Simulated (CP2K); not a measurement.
# GFN1-xTB run of C2H6B2O (SMILES CC1BOB1)

Aim: the vertical ionisation energy of C2H6B2O at GFN1-xTB, from 2 runs. 

Program for the calculation: CP2K 2026.2.

3 further runs of the same task are left out: 3 set aside as unsound or not needed.

**1. The system as given**

The species is C2H6B2O (11 atoms), meant as a singlet with charge 0. SMILES: `CC1BOB1`. Geometry: relaxed at GFN2-xTB.

Bond lengths: C1–C2 1.521 Å, C2–B3 1.590 Å, B3–O4 1.377 Å, C2–B5 1.589 Å, O4–B5 1.378 Å, C1–H6 1.090 Å, C1–H7 1.089 Å, C1–H8 1.088 Å, C2–H9 1.090 Å, B3–H10 1.166 Å, B5–H11 1.166 Å. Some angles: C1–C2–B3 127.0°, C1–C2–B5 127.0°, B3–C2–B5 71.2°, C2–B3–O4 97.3°, B3–O4–B5 84.5°, C2–B5–O4 97.3°, C1–C2–H9 109.9°, B3–C2–H9 108.0°, B5–C2–H9 108.1°, C2–C1–H6 110.9°.

**2. A single-point energy at GFN1-xTB**

The input, mol.inp:

```
&FORCE_EVAL
  METHOD QUICKSTEP
  &DFT
    CHARGE 0
    MULTIPLICITY 1
    &QS
      METHOD XTB
      EPS_DEFAULT 1.0E-10
      &XTB
        GFN_TYPE TBLITE
        &TBLITE
          METHOD GFN1
        &END TBLITE
        CHECK_ATOMIC_CHARGES F
      &END XTB
    &END QS
    &POISSON
      PERIODIC NONE
      POISSON_SOLVER ANALYTIC
    &END POISSON
    &SCF
      SCF_GUESS ATOMIC
      EPS_SCF 1.0E-06
      MAX_SCF 150
      ADDED_MOS 4
      &DIAGONALIZATION
        ALGORITHM STANDARD
      &END DIAGONALIZATION
      &MIXING
        METHOD DIRECT_P_MIXING
        ALPHA 0.4
      &END MIXING
    &END SCF
    &PRINT
      &MOMENTS
        PERIODIC F
        REFERENCE COM
        MAX_MOMENT 1
      &END MOMENTS
      &MO ON
        ENERGIES T
        OCCUPATION_NUMBERS T
        NDIGITS 6
        &EACH
          QS_SCF 0
        &END EACH
        ADD_LAST NUMERIC
      &END MO
      &HIRSHFELD OFF
      &END HIRSHFELD
    &END PRINT
  &END DFT
  &SUBSYS
    &CELL
      ABC [angstrom] 15.6 15.3 15.3
      PERIODIC NONE
    &END CELL
    &COORD
      C     -1.192100     0.377470     0.777130
      C      0.152390    -0.197980     0.360150
      B      1.301440     0.546040    -0.448670
      O      1.741830    -0.542450    -1.167130
      B      0.469330    -1.027090    -0.958050
      H     -1.071650     1.098130     1.585360
      H     -1.860780    -0.410330     1.121860
      H     -1.667650     0.883230    -0.060400
      H      0.613300    -0.712850     1.203600
      H      1.630990     1.642440    -0.669090
      H     -0.117100    -1.656610    -1.744760
    &END COORD
    &TOPOLOGY
      &CENTER_COORDINATES
      &END CENTER_COORDINATES
    &END TOPOLOGY
  &END SUBSYS
&END FORCE_EVAL

&GLOBAL
  PROJECT_NAME mol
  RUN_TYPE ENERGY
  PRINT_LEVEL MEDIUM
&END GLOBAL
```

Launch:

```bash
$ OMP_NUM_THREADS=1 cp2k.psmp -i mol.inp -o mol.out
```

Log:

```text
CP2K| version string:                                       CP2K version 2026.2
[...]
 GLOBAL| Method name                                                        CP2K
[...]
 GLOBAL| Run type                                                         ENERGY
[...]
                             - Atoms:                                         11
[...]
                             - Spherical basis functions:                     32
[...]
 Number of electrons:                                                         26
[...]
  *** SCF run converged in    11 steps ***
[...]
  Fermi energy:                                                -0.27672539062098
[...]
 TB_DIPOLE| Moment [Debye]         -1.23008129       0.39319064       0.79359578
 TB_DIPOLE| Derivative [a.u.]       0.00000000       0.00000000       0.00000000
[...]
 ENERGY| Total FORCE_EVAL ( QS ) energy [hartree]            -14.991885236934413
[...]
```

Wall time 0.82 s (1 thread of Intel Xeon 6975P-C (Granite Rapids), shared host); peak memory 0.19 GiB.

**3. The doublet cation, same level**

mol.inp, as its differences from that of step 2:

```diff
@@ -1 +1,7 @@
+&GLOBAL
+  PROJECT_NAME mol
+  RUN_TYPE ENERGY
+  PRINT_LEVEL MEDIUM
+&END GLOBAL
+
 &FORCE_EVAL
@@ -3,4 +9,5 @@
   &DFT
-    CHARGE 0
-    MULTIPLICITY 1
+    CHARGE 1
+    MULTIPLICITY 2
+    UKS T
     &QS
@@ -20,2 +27,3 @@
     &END POISSON
+    # self-consistent field
     &SCF
@@ -24,3 +32,3 @@
       MAX_SCF 150
-      ADDED_MOS 4
+      ADDED_MOS 8
       &DIAGONALIZATION
@@ -32,3 +40,8 @@
       &END MIXING
+      &SMEAR ON
+        METHOD FERMI_DIRAC
+        ELECTRONIC_TEMPERATURE [K] 300
+      &END SMEAR
     &END SCF
+    # extra output
     &PRINT
@@ -53,2 +66,3 @@
   &SUBSYS
+    # box in angstrom
     &CELL
@@ -76,7 +90 @@
 &END FORCE_EVAL
-
-&GLOBAL
-  PROJECT_NAME mol
-  RUN_TYPE ENERGY
-  PRINT_LEVEL MEDIUM
-&END GLOBAL
```

Launch:

```bash
$ OMP_NUM_THREADS=1 cp2k.psmp -i mol.inp -o mol.out
```

Log:

```text
CP2K| version string:                                       CP2K version 2026.2
[...]
 GLOBAL| Method name                                                        CP2K
[...]
 GLOBAL| Run type                                                         ENERGY
[...]
                             - Atoms:                                         11
[...]
                             - Spherical basis functions:                     32
[...]
 Number of electrons:                                                         13
[...]
  *** SCF run converged in    17 steps ***
[...]
  Fermi energy:                                                -0.65736005453009
[...]
 TB_DIPOLE| Moment [Debye]         -2.43189557       0.91890656       1.15949017
 TB_DIPOLE| Derivative [a.u.]       0.00000000       0.00000000       0.00000000
[...]
 ENERGY| Total FORCE_EVAL ( QS ) energy [hartree]            -14.455102643884008
[...]
```

Run time: 0.84 s. Hardware: 1 thread of Intel Xeon 6975P-C (Granite Rapids), shared host; peak memory 0.19 GiB.

**4. Results**

Level: GFN1-xTB.

| quantity | value |
| --- | --- |
| singlet C2H6B2O: total energy | -14.99189 Eh |
| singlet C2H6B2O: dipole moment (from atomic charges alone) | 1.52 D |
| singlet C2H6B2O: HOMO energy | -11.46 eV |
| singlet C2H6B2O: LUMO energy | -6.63 eV |
| singlet C2H6B2O: HOMO–LUMO gap | 4.83 eV |
| doublet cation: total energy | -14.45510 Eh |
| doublet cation: HOMO energy (highest over α and β) | -18.05 eV |
| doublet cation: LUMO energy (lowest over α and β) | -17.73 eV |
| vertical ionisation energy (to the doublet cation) | 14.607 eV |

**Reading.** The vertical ionisation energy comes to 14.61 eV (1409 kJ/mol). xTB total energies overstate such differences by several eV unless an empirical shift is taken off; none is applied here. The dipole (singlet C2H6B2O) comes from point charges on the atoms alone, without atomic dipoles, so it is partial.
